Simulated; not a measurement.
CH₈BNSi, SMILES BN(C)[SiH3], a ladder of methods at one geometry

Run with the Python package of the program (0.2.0).

Script `ch8bnsi.py`:
```python
from dataclasses import dataclass

import dft


@dataclass(frozen=True)
class Settings:
    basis: str = "cc-pVDZ"


cfg = Settings()


def main() -> None:
    geometry_ang = [
        ("B", [0.8955, 0.9406, 0.9289]),
        ("N", [0.2031, -0.3405, 0.4935]),
        ("C", [-1.2828, -0.2551, 0.6289]),
        ("Si", [0.6997, -0.6079, -1.237]),
        ("H", [1.6319, 0.9942, 1.7834]),
        ("H", [0.5469, 2.0161, 0.3859]),
        ("H", [-1.4913, -0.0828, 1.7126]),
        ("H", [-1.6489, 0.5775, 0.0166]),
        ("H", [-1.7116, -1.2043, 0.3872]),
        ("H", [0.0324, -1.8847, -1.6591]),
        ("H", [2.0768, -0.6971, -1.3618]),
        ("H", [0.1252, 0.4888, -2.0453]),
    ]
    system = dft.Crystal.molecule()
    for symbol, xyz in geometry_ang:
        system = system.atom(symbol, xyz)

    calculation = system.calculation().basis(gaussian=cfg.basis)

    methods = ["mp2", "ccsd", "ccsd_t"]
    reports = [calculation.correlation(m).run(threads=1, pin="off").report for m in methods]
    print(f"Hartree-Fock reference {reports[0]['reference_energy_ev'] / 27.211386246:.6f} Ha")
    best = reports[-1]["free_energy_ev"] - reports[-1]["reference_energy_ev"]
    for method, each in zip(methods, reports):
        gained = each["free_energy_ev"] - each["reference_energy_ev"]
        print(f"{method:8s} total {each['free_energy_ev'] / 27.211386246:.6f} Ha  correlation {gained:9.4f} eV  ({100 * gained / best:.1f} % of the last)")


if __name__ == "__main__":
    main()
```

```console
$ python ch8bnsi.py
Hartree-Fock reference -410.569431 Ha
mp2      total -411.074707 Ha  correlation  -13.7493 eV  (87.0 % of the last)
ccsd     total -411.134487 Ha  correlation  -15.3760 eV  (97.2 % of the last)
ccsd_t   total -411.150525 Ha  correlation  -15.8124 eV  (100.0 % of the last)
```

Reading the output:
- Total energies depend on the basis set; only differences at equal settings carry meaning.
- The geometry is a force-field or estimated start, not a minimum of this method, and the basis set is short of its limit. A lower total doesn't mark the better method: functionals have no common bound, and MP2 and coupled cluster aren't variational.
- Inner cores stay frozen, so this is valence correlation.
- For Al to Cl the sets with a tight d function, cc-pV(X+d)Z, are usual.
- Run time: 16 s on 1 thread of Arm Neoverse V2 (shared host), peak memory 0.46 GiB.
